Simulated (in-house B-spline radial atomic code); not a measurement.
# Ra¹⁰⁺: excited configurations

Aim: the energies of several excited configurations of Ra¹⁰⁺ above a reference configuration, each from its own self-consistent run.

Program: in-house B-spline radial atomic code version 1. Level of theory: scalar-relativistic (spin-free one-electron X2C) TPSS, spin-polarised, spherical fractional occupations, Fermi nucleus, basis-set limit. These are calculated values, not measurements, unless marked.

## 1. The system

| Property | Result |
| --- | --- |
| element | radium (Z = 88) |
| charge | +10 |
| electrons | 78 |
| configuration | [Xe] 4f14 5d10 |
| Hamiltonian | scalar-relativistic (X2C) |
| nucleus | Fermi, rms radius 5.721 fm |

The outer shells:

[Xe] 4f14 5d10
```
[Xe] core
4f [↑↓][↑↓][↑↓][↑↓][↑↓][↑↓][↑↓]
5d [↑↓][↑↓][↑↓][↑↓][↑↓]
```

Where spins are not typed, each open shell is filled with up spins first.

Settings, as recorded:

```ini
Z = 88
electrons = 78.0
configuration = [Xe] 4f14 5d10
hamiltonian = x2c
method = tpss,tpss
spin_polarised = True
nucleus = fermi
rms_radius = 5.7211
mass_number = 226
atomic_mass = 226.025408186
speed_of_light = 137.035999084
```

This reference run was done before. Its total energy is -24956.449768 hartree, and its levels are (the highest eight at most):

```csv
orbital,occupation,energy (eV),<r> (bohr)
4f down,7,-405.16,0.3873
4f up,7,-405.16,0.3873
5s down,1,-372.89,0.7308
5s up,1,-372.89,0.7308
5p down,3,-291.44,0.8160
5p up,3,-291.44,0.8160
5d down,5,-197.41,0.9604
5d up,5,-197.41,0.9604
```

## 2. Configuration 1s2 2s2 2p6 3s2 3p6 3d10 4s2 4p6 4d10 4f14 5s2 5p6 5d4,5 5f0,1

In configurations, two counts after a shell (as in p1,2) give the electrons with spin up and with spin down.

Settings: those of step 1 with these lines changed.

```diff
@@ -2,3 +2,3 @@
 electrons = 78.0
-configuration = [Xe] 4f14 5d10
+configuration = 1s2 2s2 2p6 3s2 3p6 3d10 4s2 4p6 4d10 4f14 5s2 5p6 5d4,5 5f0,1
 hamiltonian = x2c
```

Results of the run (chosen fields of its result record, rounded):

```text
status: converged
iterations: 8
energy [hartree]: {"total": -24953.3132527, "kinetic": 29902.3214322, "nuclear": -63455.1404802, "coulomb": 9041.69536279, "xc": -442.189567448}
orbitals [hartree, bohr; first row names the columns]:
  - ["name", "occ", "eps", "<r>"]
  - ["1s up", 1.0, -3818.2009, 0.013649]
  - ["1s down", 1.0, -3818.2006, 0.013649]
  - ["2s up", 1.0, -705.67583, 0.060215]
  - ["2s down", 1.0, -705.68175, 0.060215]
  - ["2p up", 3.0, -599.53065, 0.055609]
  - ["2p down", 3.0, -599.53569, 0.055609]
  - ["3s up", 1.0, -179.00293, 0.15713]
  - ["3s down", 1.0, -179.0083, 0.15713]
  - ["3p up", 3.0, -148.98226, 0.15994]
  - ["3p down", 3.0, -148.98845, 0.15995]
  - ["3d up", 5.0, -119.30581, 0.14621]
  - ["3d down", 5.0, -119.31376, 0.14621]
  - ["4s up", 1.0, -47.808275, 0.34373]
  - ["4s down", 1.0, -47.81628, 0.34369]
  - ["4p up", 3.0, -37.907779, 0.36704]
  - ["4p down", 3.0, -37.914318, 0.36702]
  - ["4d up", 5.0, -26.801077, 0.38394]
  - ["4d down", 5.0, -26.808897, 0.38395]
  - ["4f up", 7.0, -15.059026, 0.38695]
  - ["4f down", 7.0, -15.070294, 0.38715]
  - ["5s up", 1.0, -13.823458, 0.72865]
  - ["5s down", 1.0, -13.867883, 0.72993]
  - ["5p up", 3.0, -10.810416, 0.81275]
  - ["5p down", 3.0, -10.86773, 0.8143]
  - ["5d up", 4.0, -7.3292463, 0.95437]
  - ["5d down", 5.0, -7.3983281, 0.95546]
  - ["5f down", 1.0, -4.2086029, 1.2911]
sum_r [bohr^k]: {"-1": 756.0132, "1": 31.59081, "2": 22.6829}
energy_minus_base [hartree]: 3.13651576
```

Run time: 0.3 s. Hardware: 1 thread, shared host.

energy_minus_base is the energy less that of the reference run. Meta-GGA runs start from a PBE run whose iterations are not counted.

## 3. Configuration 1s2 2s2 2p6 3s2 3p6 3d10 4s2 4p6 4d10 4f14 5s2 5p3,2 5d10 6s0,1

Settings: those of step 2 with these lines changed.

```diff
@@ -2,3 +2,3 @@
 electrons = 78.0
-configuration = 1s2 2s2 2p6 3s2 3p6 3d10 4s2 4p6 4d10 4f14 5s2 5p6 5d4,5 5f0,1
+configuration = 1s2 2s2 2p6 3s2 3p6 3d10 4s2 4p6 4d10 4f14 5s2 5p3,2 5d10 6s0,1
 hamiltonian = x2c
```

Results of the run:

```text
status: converged
iterations: 8
energy [hartree]: {"total": -24951.1832452, "kinetic": 29900.4852311, "nuclear": -63438.0274067, "coulomb": 9028.1665424, "xc": -441.807612084}
orbitals [hartree, bohr; first row names the columns]:
  - ["name", "occ", "eps", "<r>"]
  - ["1s up", 1.0, -3818.4109, 0.013648]
  - ["1s down", 1.0, -3818.406, 0.013648]
  - ["2s up", 1.0, -705.86313, 0.060215]
  - ["2s down", 1.0, -705.86121, 0.060215]
  - ["2p up", 3.0, -599.72053, 0.055609]
  - ["2p down", 3.0, -599.7153, 0.055609]
  - ["3s up", 1.0, -179.20181, 0.15713]
  - ["3s down", 1.0, -179.19844, 0.15713]
  - ["3p up", 3.0, -149.18222, 0.15995]
  - ["3p down", 3.0, -149.17794, 0.15995]
  - ["3d up", 5.0, -119.50391, 0.14621]
  - ["3d down", 5.0, -119.49938, 0.14621]
  - ["4s up", 1.0, -48.001875, 0.34367]
  - ["4s down", 1.0, -47.996075, 0.34369]
  - ["4p up", 3.0, -38.099057, 0.36698]
  - ["4p down", 3.0, -38.094028, 0.36698]
  - ["4d up", 5.0, -26.991863, 0.38387]
  - ["4d down", 5.0, -26.985948, 0.38381]
  - ["4f up", 7.0, -15.253258, 0.38683]
  - ["4f down", 7.0, -15.245178, 0.38663]
  - ["5s up", 1.0, -14.011857, 0.72759]
  - ["5s down", 1.0, -13.968378, 0.7279]
  - ["5p up", 3.0, -10.990038, 0.81013]
  - ["5p down", 2.0, -10.950634, 0.81203]
  - ["5d up", 5.0, -7.485315, 0.94702]
  - ["5d down", 5.0, -7.466648, 0.95269]
  - ["6s down", 1.0, -5.6375093, 1.4631]
sum_r [bohr^k]: {"-1": 755.828, "1": 31.83088, "2": 23.28936}
energy_minus_base [hartree]: 5.26652323
```

Wall time 0.28 s (1 thread, shared host).

## 4. Run with 1s2 2s2 2p6 3s2 3p6 3d10 4s2 4p6 4d4,5 4f14 5s2 5p6 5d10 6f0,1

Settings: those of step 3 with these lines changed.

```diff
@@ -2,3 +2,3 @@
 electrons = 78.0
-configuration = 1s2 2s2 2p6 3s2 3p6 3d10 4s2 4p6 4d10 4f14 5s2 5p3,2 5d10 6s0,1
+configuration = 1s2 2s2 2p6 3s2 3p6 3d10 4s2 4p6 4d4,5 4f14 5s2 5p6 5d10 6f0,1
 hamiltonian = x2c
```

Results of the run:

```text
status: converged
iterations: 8
energy [hartree]: {"total": -24931.7961922, "kinetic": 29881.6098512, "nuclear": -63341.152959, "coulomb": 8968.09894215, "xc": -440.352026466}
orbitals [hartree, bohr; first row names the columns]:
  - ["name", "occ", "eps", "<r>"]
  - ["1s up", 1.0, -3819.5152, 0.013649]
  - ["1s down", 1.0, -3819.5152, 0.013649]
  - ["2s up", 1.0, -706.97772, 0.060211]
  - ["2s down", 1.0, -707.01168, 0.060213]
  - ["2p up", 3.0, -600.83857, 0.055605]
  - ["2p down", 3.0, -600.86783, 0.055607]
  - ["3s up", 1.0, -180.18433, 0.1571]
  - ["3s down", 1.0, -180.19848, 0.1571]
  - ["3p up", 3.0, -150.16077, 0.15989]
  - ["3p down", 3.0, -150.1778, 0.1599]
  - ["3d up", 5.0, -120.49644, 0.14615]
  - ["3d down", 5.0, -120.52788, 0.14614]
  - ["4s up", 1.0, -48.779518, 0.3429]
  - ["4s down", 1.0, -48.853498, 0.34288]
  - ["4p up", 3.0, -38.84609, 0.36583]
  - ["4p down", 3.0, -38.917911, 0.36575]
  - ["4d up", 4.0, -27.71892, 0.38194]
  - ["4d down", 5.0, -27.788563, 0.38176]
  - ["4f up", 7.0, -15.980477, 0.38284]
  - ["4f down", 7.0, -16.03823, 0.38261]
  - ["5s up", 1.0, -14.385446, 0.72233]
  - ["5s down", 1.0, -14.403602, 0.72185]
  - ["5p up", 3.0, -11.323457, 0.80329]
  - ["5p down", 3.0, -11.33796, 0.80277]
  - ["5d up", 5.0, -7.7736882, 0.93558]
  - ["5d down", 5.0, -7.7853302, 0.9346]
  - ["6f down", 1.0, -2.6177746, 2.5261]
sum_r [bohr^k]: {"-1": 754.7217, "1": 33.03098, "2": 28.13533}
energy_minus_base [hartree]: 24.6535763
```

Wall time 0.26 s (1 thread, shared host).

## 5. Configuration 1s2 2s2 2p6 3s2 3p6 3d10 4s2 4p6 4d10 4f14 5s2 5p6 5d5,4 6p0,1

Settings: those of step 4 with these lines changed.

```diff
@@ -2,3 +2,3 @@
 electrons = 78.0
-configuration = 1s2 2s2 2p6 3s2 3p6 3d10 4s2 4p6 4d4,5 4f14 5s2 5p6 5d10 6f0,1
+configuration = 1s2 2s2 2p6 3s2 3p6 3d10 4s2 4p6 4d10 4f14 5s2 5p6 5d5,4 6p0,1
 hamiltonian = x2c
```

Results of the run:

```text
status: converged
iterations: 8
energy [hartree]: {"total": -24953.7223742, "kinetic": 29903.3514509, "nuclear": -63446.1261805, "coulomb": 9030.95287805, "xc": -441.900522617}
orbitals [hartree, bohr; first row names the columns]:
  - ["name", "occ", "eps", "<r>"]
  - ["1s up", 1.0, -3818.306, 0.013649]
  - ["1s down", 1.0, -3818.3085, 0.013649]
  - ["2s up", 1.0, -705.80952, 0.060216]
  - ["2s down", 1.0, -705.80412, 0.060216]
  - ["2p up", 3.0, -599.66117, 0.05561]
  - ["2p down", 3.0, -599.65744, 0.05561]
  - ["3s up", 1.0, -179.15423, 0.15714]
  - ["3s down", 1.0, -179.15337, 0.15713]
  - ["3p up", 3.0, -149.13384, 0.15995]
  - ["3p down", 3.0, -149.13262, 0.15995]
  - ["3d up", 5.0, -119.45894, 0.14621]
  - ["3d down", 5.0, -119.45514, 0.14621]
  - ["4s up", 1.0, -47.95741, 0.34368]
  - ["4s down", 1.0, -47.953561, 0.34371]
  - ["4p up", 3.0, -38.054857, 0.36701]
  - ["4p down", 3.0, -38.052002, 0.36703]
  - ["4d up", 5.0, -26.949115, 0.38393]
  - ["4d down", 5.0, -26.945597, 0.38393]
  - ["4f up", 7.0, -15.211387, 0.38702]
  - ["4f down", 7.0, -15.206737, 0.38691]
  - ["5s up", 1.0, -13.996203, 0.72881]
  - ["5s down", 1.0, -13.970813, 0.72831]
  - ["5p up", 3.0, -10.985179, 0.81191]
  - ["5p down", 3.0, -10.954933, 0.81218]
  - ["5d up", 5.0, -7.4942292, 0.94962]
  - ["5d down", 4.0, -7.4690382, 0.95312]
  - ["6p down", 1.0, -4.7042592, 1.657]
sum_r [bohr^k]: {"-1": 755.9107, "1": 31.91068, "2": 23.7235}
energy_minus_base [hartree]: 2.72739422
```

It took 0.27 s on 1 thread, shared host.

## 6. Energies above the reference

| net move | configuration | 2|M_S|+1 | energy above the reference (eV) | largest <r> (bohr) |
| --- | --- | --- | --- | --- |
| 5d → 6p, spins typed | 1s2 2s2 2p6 3s2 3p6 3d10 4s2 4p6 4d10 4f14 5s2 5p6 5d5,4 6p0,1 | 1 | 74.216 | 1.66 |
| 5d → 5f, spins typed | 1s2 2s2 2p6 3s2 3p6 3d10 4s2 4p6 4d10 4f14 5s2 5p6 5d4,5 5f0,1 | 3 | 85.349 | 1.29 |
| 5p → 6s, spins typed | 1s2 2s2 2p6 3s2 3p6 3d10 4s2 4p6 4d10 4f14 5s2 5p3,2 5d10 6s0,1 | 1 | 143.31 | 1.46 |
| 4d → 6f, spins typed | 1s2 2s2 2p6 3s2 3p6 3d10 4s2 4p6 4d4,5 4f14 5s2 5p6 5d10 6f0,1 | 3 | 670.86 | 2.53 |

**Reading.** At the bottom stands 5d → 6p, spins typed (74.216 eV), at the top 4d → 6f, spins typed (670.86 eV). 1 of them lies more than 60 % above minus the reference's highest level (197.41 eV), in the range where a state can decay by emitting an electron. The reference has 2|M_S|+1 = 1; 2 of the configurations differ from it in spin. These are spherical averages at the typed spins, not spectroscopic levels.
